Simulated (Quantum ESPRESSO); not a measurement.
# MoSe (P3m1) in Quantum ESPRESSO: notebook, part 2 of 3

Quantum ESPRESSO 7.5. The steps go on from the part before.

## 3. Phonons, LDA

File pw.in:

```
&CONTROL
  calculation = 'scf'
  prefix = 'pwscf'
  outdir = './tmp'
  pseudo_dir = './pseudo'
  tprnfor = .true.
  tstress = .true.
  disk_io = 'low'
/
&SYSTEM
  ibrav = 0
  celldm(1) = 8
  nat = 2
  ntyp = 2
  ecutwfc = 86
  nbnd = 22
  occupations = 'smearing'
  smearing = 'fd'
  degauss = 0.00367493
/
&ELECTRONS
  conv_thr = 4d-10
  electron_maxstep = 120
  mixing_beta = 0.5
/
ATOMIC_SPECIES
Mo    95.9500 Mo.upf
Se    78.9710 Se.upf
CELL_PARAMETERS alat
  0.8198266380551   0.0000000000000   0.0000000000000
 -0.4099133202086   0.7099906959502   0.0000000000000
  0.0000000000000   0.0000000000000   1.0329231989550
ATOMIC_POSITIONS crystal
Mo     0.6666666700    0.3333333300    0.0254445500
Se     0.3333333300    0.6666666700    0.1184304700
K_POINTS automatic
4 4 4 0 0 1
```

File scf2.in:

```
&CONTROL
  calculation = 'scf'
  prefix = 'pwscf'
  outdir = './tmp'
  pseudo_dir = './pseudo'
  tprnfor = .true.
  tstress = .true.
  disk_io = 'low'
/
&SYSTEM
  ibrav = 0
  celldm(1) = 8
  nat = 2
  ntyp = 2
  ecutwfc = 86
  nbnd = 22
  occupations = 'smearing'
  smearing = 'fd'
  degauss = 0.00367493
/
&ELECTRONS
  conv_thr = 1d-13
  electron_maxstep = 120
  mixing_beta = 0.5
  startingpot = 'file'
  startingwfc = 'file'
/
ATOMIC_SPECIES
Mo    95.9500 Mo.upf
Se    78.9710 Se.upf
CELL_PARAMETERS alat
  0.8198266380551   0.0000000000000   0.0000000000000
 -0.4099133202086   0.7099906959502   0.0000000000000
  0.0000000000000   0.0000000000000   1.0329231989550
ATOMIC_POSITIONS crystal
Mo     0.6666666700    0.3333333300    0.0254445500
Se     0.3333333300    0.6666666700    0.1184304700
K_POINTS automatic
4 4 4 0 0 1
```

File ph.in:

```
phonons of MoSe
&INPUTPH
  prefix = 'pwscf'
  outdir = './tmp'
  tr2_ph = 1d-18
  fildyn = 'dyn'
  niter_ph = 90
  alpha_mix(1) = 0.4
/
0.0000000000 0.0000000000 0.0000000000
```

File dynmat.in:

```
&INPUT
  fildyn = 'dyn'
  asr = 'crystal'
  filout = 'dynmat.disp'
  fileig = 'dynmat.eig'
/
```

Potentials or basis: PseudoDojo 0.4.1 SR LDA standard.

Run with:

```
$ OMP_NUM_THREADS=1 pw.x -in pw.in > pw.out
$ OMP_NUM_THREADS=1 pw.x -in scf2.in > scf2.out
$ OMP_NUM_THREADS=1 ph.x -in ph.in > ph.out
$ OMP_NUM_THREADS=1 dynmat.x -in dynmat.in > dynmat.out
```

pw.out:

```text
This program is part of the open-source Quantum ESPRESSO suite
     for quantum simulation of materials; please cite
[... 9 lines left out ...]
     --------------------
     sticks:   dense  smooth     PW     G-vecs:    dense   smooth      PW
     Sum        1027    1027    295                33199    33199    5037

     Using Slab Decomposition

     bravais-lattice index     =            0
     lattice parameter (alat)  =       8.0000  a.u.
     unit-cell volume          =     307.8312 (a.u.)^3
     number of atoms/cell      =            2
     number of atomic types    =            2
     number of electrons       =        30.00
     number of Kohn-Sham states=           22
     kinetic-energy cutoff     =      86.0000  Ry
     charge density cutoff     =     344.0000  Ry
     scf convergence threshold =      4.0E-10
     mixing beta               =       0.5000
     number of iterations used =            8  plain     mixing
[... 143 lines left out ...]

   -48.9787 -37.8653 -37.8653 -37.7448 -37.7311 -37.7311 -23.5210 -23.5210
   -23.0375  -4.1798   4.8496   4.8496   6.4422  10.4712  11.1724  11.1724
    15.6929  18.2346  19.4086  19.4086  22.4475  22.9414
[... 51 lines left out ...]
   -48.9704 -37.8588 -37.8420 -37.7511 -37.7314 -37.7313 -23.7235 -23.5740
   -23.0225  -3.4213   4.6576   5.9187   5.9929  10.8250  10.8938  12.0768
    15.4287  16.4603  16.8765  18.9758  21.4672  22.5393

     the Fermi energy is    10.9829 ev

!    total energy              =    -382.65127298 Ry
     estimated scf accuracy    <          1.2E-10 Ry
     smearing contrib. (-TS)   =      -0.00265272 Ry
     internal energy E=F+TS    =    -382.64862027 Ry

     The total energy is F=E-TS. E is the sum of the following terms:
     one-electron contribution =    -259.83407091 Ry
     hartree contribution      =     137.93873057 Ry
     xc contribution           =     -68.89886988 Ry
     ewald contribution        =    -191.85441004 Ry

     convergence has been achieved in   9 iterations

     Forces acting on atoms (cartesian axes, Ry/au):

     atom    1 type  1   force =     0.00000000    0.00000000   -0.20423674
     atom    2 type  2   force =     0.00000000   -0.00000000    0.20423674

     Total force =     0.288834     Total SCF correction =     0.000030

     Computing stress (Cartesian axis) and pressure

          total   stress  (Ry/bohr**3)                   (kbar)     P=      647.15
   0.00662698   0.00000000   0.00000000          974.86        0.00        0.00
   0.00000000   0.00662698   0.00000000            0.00      974.86        0.00
   0.00000000   0.00000000  -0.00005627            0.00        0.00       -8.28

=------------------------------------------------------------------------------=
   JOB DONE.
=------------------------------------------------------------------------------=
```

scf2.out:

```text
This program is part of the open-source Quantum ESPRESSO suite
     for quantum simulation of materials; please cite
[... 9 lines left out ...]
     --------------------
     sticks:   dense  smooth     PW     G-vecs:    dense   smooth      PW
     Sum        1027    1027    295                33199    33199    5037
[... 206 lines left out ...]
   0.00662695   0.00000000   0.00000000          974.86        0.00        0.00
   0.00000000   0.00662695   0.00000000            0.00      974.86        0.00
   0.00000000   0.00000000  -0.00005615            0.00        0.00       -8.26

=------------------------------------------------------------------------------=
   JOB DONE.
=------------------------------------------------------------------------------=
```

ph.out:

```text
This program is part of the open-source Quantum ESPRESSO suite
     for quantum simulation of materials; please cite
         "P. Giannozzi et al., J. Phys.:Condens. Matter 21 395502 (2009);
         "P. Giannozzi et al., J. Phys.:Condens. Matter 29 465901 (2017);
         "P. Giannozzi et al., J. Chem. Phys. 152 154105 (2020);
     in publications or presentations arising from this work. More details at

[... 255 lines left out ...]
     freq (   5-   6) =        591.0  [cm-1]   --> E    L_3        I+R

     INITIALIZATION:

     DYNAMICAL MATRIX:

      Additional routines

=------------------------------------------------------------------------------=
   JOB DONE.
=------------------------------------------------------------------------------=
```

Wall time 4.5 min (1 thread of Arm Neoverse V2, shared host); peak memory 0.07 GiB.

What came out:

```yaml
Free_energy: -5206.2358 eV
Pressure: 64.7 GPa
Largest_force: 5.251 eV/Å
Band_gap_on_the_k_mesh: none (metal or under the smearing width)
Highest_phonon_frequency_at_Γ: 591 cm⁻¹
Most_unstable_mode: 301i cm⁻¹
```

Forces in eV/Å, atoms in the order of the input:
```
Mo   0.000  0.000 -5.251
Se   0.000  0.000  5.251
```

Stress tensor (GPa, compression positive):
```
97.49  0.00  0.00
 0.00 97.49  0.00
 0.00  0.00 -0.83
```

Levels at points of the mesh, in eV from the Fermi level:
```tsv
k point	band 11	band 12	band 13	band 14	band 15	band 16	band 17	band 18	band 19	band 20
(0.00, 0.00, 0.12)	-6.13	-6.13	-4.54	-0.51	0.19	0.19	4.71	7.25	8.43	8.43
```

Phonon frequencies in cm⁻¹ (negative: imaginary):
```
              q point           frequencies
(0.000, 0.000, 0.000)  -301 -1 -1 2 591 591
```

Optical modes at Γ, degenerate ones joined:
```
cm⁻¹  components  symmetry     active in
301i           1        A1  IR and Raman
 591           2         E  IR and Raman
```

Caveat: the k mesh is coarse (spacing up to 0.52 Å⁻¹), so the values aren't converged; the atoms weren't relaxed first, which shifts the frequencies; the mesh is thin for the phonons of a metal; some modes are imaginary; the cell is more than 3 GPa from zero pressure, which shifts response properties; the pressure on the cell as given is tens of GPa; forces of over 1 eV/Å show positions far from the minimum, so gaps and moduli don't describe the material at rest.

## 4. Phonons, LDA

pw.in: that of step 3 with these lines changed.

```diff
@@ -36,2 +36,2 @@
 K_POINTS automatic
-4 4 4 0 0 1
+6 6 4 0 0 1
```

scf2.in: that of step 3 with these lines changed.

```diff
@@ -38,2 +38,2 @@
 K_POINTS automatic
-4 4 4 0 0 1
+6 6 4 0 0 1
```

ph.in is that of step 3.

dynmat.in is that of step 3.

Potentials or basis: PseudoDojo 0.4.1 SR LDA standard.

Run with:

```
$ OMP_NUM_THREADS=1 pw.x -in pw.in > pw.out
$ OMP_NUM_THREADS=1 pw.x -in scf2.in > scf2.out
$ OMP_NUM_THREADS=1 ph.x -in ph.in > ph.out
$ OMP_NUM_THREADS=1 dynmat.x -in dynmat.in > dynmat.out
```

pw.out:

```text
This program is part of the open-source Quantum ESPRESSO suite
     for quantum simulation of materials; please cite
[... 9 lines left out ...]
     --------------------
     sticks:   dense  smooth     PW     G-vecs:    dense   smooth      PW
     Sum        1027    1027    301                33199    33199    5223

     Using Slab Decomposition

     bravais-lattice index     =            0
     lattice parameter (alat)  =       8.0000  a.u.
     unit-cell volume          =     307.8312 (a.u.)^3
     number of atoms/cell      =            2
     number of atomic types    =            2
     number of electrons       =        30.00
     number of Kohn-Sham states=           22
     kinetic-energy cutoff     =      86.0000  Ry
     charge density cutoff     =     344.0000  Ry
     scf convergence threshold =      4.0E-10
     mixing beta               =       0.5000
     number of iterations used =            8  plain     mixing
     Exchange-correlation= SLA  PW   NOGX NOGC
                           (   1   4   0   0   0   0   0)

     celldm(1)=   8.000000  celldm(2)=   0.000000  celldm(3)=   0.000000
     celldm(4)=   0.000000  celldm(5)=   0.000000  celldm(6)=   0.000000

     crystal axes: (cart. coord. in units of alat)
               a(1) = (   0.819827   0.000000   0.000000 )
               a(2) = (  -0.409913   0.709991   0.000000 )
               a(3) = (   0.000000   0.000000   1.032923 )

     reciprocal axes: (cart. coord. in units 2 pi/alat)
               b(1) = (  1.219770  0.704235 -0.000000 )
               b(2) = (  0.000000  1.408469  0.000000 )
               b(3) = (  0.000000 -0.000000  0.968126 )

     PseudoPot. # 1 for Mo read from file:
     Mo.upf
     Pseudo is Norm-conserving + core correction, Zval = 14.0
     Generated using ONCVPSP code by D. R. Hamann
     Using radial grid of 1602 points,  6 beta functions with:
                l(1) =   0
                l(2) =   0
                l(3) =   1
                l(4) =   1
                l(5) =   2
                l(6) =   2

     PseudoPot. # 2 for Se read from file:
     Se.upf
     Pseudo is Norm-conserving + core correction, Zval = 16.0
     Generated using ONCVPSP code by D. R. Hamann
     Using radial grid of 1198 points,  6 beta functions with:
                l(1) =   0
                l(2) =   0
                l(3) =   1
                l(4) =   1
                l(5) =   2
                l(6) =   2

     atomic species   valence    mass     pseudopotential
     Mo               14.00    95.95000     Mo( 1.00)
     Se               16.00    78.97100     Se( 1.00)

      6 Sym. Ops. (no inversion) found

   Cartesian axes

     site n.     atom                  positions (alat units)
         1        Mo     tau(   1) = (   0.4099133   0.2366636   0.0262823  )
         2        Se     tau(   2) = (  -0.0000000   0.4733271   0.1223296  )

     number of k points=    20  Fermi-Dirac smearing, width (Ry)=  0.0037
                       cart. coord. in units 2pi/alat
        k(    1) = (   0.0000000   0.0000000   0.1210158), wk =   0.0277778
        k(    2) = (   0.0000000   0.0000000   0.3630473), wk =   0.0277778
        k(    3) = (   0.0000000   0.2347449   0.1210158), wk =   0.0833333
        k(    4) = (   0.0000000   0.2347449   0.3630473), wk =   0.0833333
        k(    5) = (   0.0000000   0.4694897   0.1210158), wk =   0.0833333
        k(    6) = (   0.0000000   0.4694897   0.3630473), wk =   0.0833333
[... 12 lines left out ...]
        k(   19) = (  -0.2032950  -0.5868622   0.1210158), wk =   0.1666667
        k(   20) = (  -0.2032950  -0.5868622   0.3630473), wk =   0.1666667

     Dense  grid:    33199 G-vectors     FFT dimensions: (  40,  40,  50)

     Initial potential from superposition of free atoms

     starting charge      29.9988, renormalised to      30.0000
     Starting wfcs are   19 randomized atomic wfcs +    3 random wfcs

     Self-consistent Calculation

     iteration #  1     ecut=    86.00 Ry     beta= 0.50
     Davidson diagonalization with overlap
     ethr =  1.00E-02,  avg # of iterations =  6.1

     Threshold (ethr) on eigenvalues was too large:
     Diagonalizing with lowered threshold

     Davidson diagonalization with overlap
     ethr =  3.03E-04,  avg # of iterations =  3.2

     total energy              =    -382.63976993 Ry
     estimated scf accuracy    <       0.09795759 Ry
[... 50 lines left out ...]
     iteration #  9     ecut=    86.00 Ry     beta= 0.50
     Davidson diagonalization with overlap
     ethr =  8.25E-12,  avg # of iterations =  2.9

     End of self-consistent calculation

          k = 0.0000 0.0000 0.1210 (  4159 PWs)   bands (ev):

   -48.9125 -37.9773 -37.9773 -37.8376 -37.8289 -37.8289 -23.4878 -23.4878
   -22.9210  -4.2386   4.8078   4.8078   6.4481  10.4990  11.2351  11.2351
    15.6667  18.2600  19.4024  19.4024  22.4564  22.9432
[... 99 lines left out ...]
   -48.8999 -37.9675 -37.9401 -37.8498 -37.8294 -37.8290 -23.7915 -23.5677
   -22.8968  -3.1391   4.6602   6.1507   6.5457  10.8347  11.0338  11.9177
    14.3066  15.3917  15.8248  20.2029  21.1280  22.4847

          k =-0.2033-0.5869 0.1210 (  4137 PWs)   bands (ev):

   -48.8959 -37.9637 -37.9256 -37.8556 -37.8302 -37.8290 -23.8532 -23.6331
   -22.8844  -2.8249   5.1386   6.4201   7.3450  10.2723  10.6465  10.8918
    13.4938  14.7276  16.7656  19.7693  20.4983  21.9974

          k =-0.2033-0.5869 0.3630 (  4148 PWs)   bands (ev):

   -48.8958 -37.9637 -37.9256 -37.8556 -37.8302 -37.8290 -23.8527 -23.6328
   -22.8878  -2.7880   5.1321   6.1509   7.2695  10.2831  10.7177  11.5291
    13.6959  14.5807  15.8516  19.3952  21.3137  22.9441

     the Fermi energy is    11.0823 ev

!    total energy              =    -382.65687799 Ry
     estimated scf accuracy    <          1.3E-10 Ry
     smearing contrib. (-TS)   =      -0.00232978 Ry
     internal energy E=F+TS    =    -382.65454821 Ry

     The total energy is F=E-TS. E is the sum of the following terms:
     one-electron contribution =    -259.78998738 Ry
     hartree contribution      =     137.89109224 Ry
     xc contribution           =     -68.90124303 Ry
     ewald contribution        =    -191.85441004 Ry

     convergence has been achieved in   9 iterations

     Forces acting on atoms (cartesian axes, Ry/au):

     atom    1 type  1   force =     0.00000000    0.00000000   -0.22215616
     atom    2 type  2   force =     0.00000000    0.00000000    0.22215616

     Total force =     0.314176     Total SCF correction =     0.000041

     Computing stress (Cartesian axis) and pressure

          total   stress  (Ry/bohr**3)                   (kbar)     P=      627.66
   0.00639942   0.00000000   0.00000000          941.39        0.00        0.00
   0.00000000   0.00639942   0.00000000            0.00      941.39        0.00
   0.00000000   0.00000000   0.00000148            0.00        0.00        0.22

=------------------------------------------------------------------------------=
   JOB DONE.
=------------------------------------------------------------------------------=
```

scf2.out:

```text
This program is part of the open-source Quantum ESPRESSO suite
     for quantum simulation of materials; please cite
[... 9 lines left out ...]
     --------------------
     sticks:   dense  smooth     PW     G-vecs:    dense   smooth      PW
     Sum        1027    1027    301                33199    33199    5223
[... 276 lines left out ...]
   0.00639938   0.00000000   0.00000000          941.38        0.00        0.00
   0.00000000   0.00639938  -0.00000000            0.00      941.38       -0.00
   0.00000000  -0.00000000   0.00000155            0.00       -0.00        0.23

=------------------------------------------------------------------------------=
   JOB DONE.
=------------------------------------------------------------------------------=
```

Run time: 9 min. Hardware: 1 thread of Arm Neoverse V2, shared host; peak memory 0.08 GiB.

What came out:

| Quantity | Value |
| --- | --- |
| Free energy | -5206.3121 eV |
| Pressure | 62.8 GPa |
| Largest force | 5.712 eV/Å |
| Band gap on the k mesh | none (metal or under the smearing width) |
| Highest phonon frequency at Γ | 603 cm⁻¹ |
| Most unstable mode | 293i cm⁻¹ |

Forces on the atoms (eV/Å):
```
Mo   0.000  0.000 -5.712
Se   0.000  0.000  5.712
```

Levels at points of the mesh, in eV from the Fermi level:
| k point | band 13 | band 14 | band 15 | band 16 | band 17 | band 18 |
| --- | --- | --- | --- | --- | --- | --- |
| (0.00, 0.00, 0.12) | -4.63 | -0.58 | 0.15 | 0.15 | 4.58 | 7.18 |

Phonon frequencies in cm⁻¹ (negative: imaginary):
```csv
q point,frequencies
"(0.000, 0.000, 0.000)",-293 -2 -2 1 603 603
```

Optical modes at Γ, degenerate ones joined:
| cm⁻¹ | components | symmetry | active in |
| --- | --- | --- | --- |
| 293i | 1 | A1 | IR and Raman |
| 603 | 2 | E | IR and Raman |

Caveat: the atoms weren't relaxed first, which shifts the frequencies; the k mesh is coarse; the mesh is thin for the phonons of a metal; some modes are imaginary; the cell is more than 3 GPa from zero pressure, which shifts response properties; the pressure on the cell as given is tens of GPa; forces of over 1 eV/Å show positions far from the minimum, so gaps and moduli don't describe the material at rest.

[end of part 2 of 3]
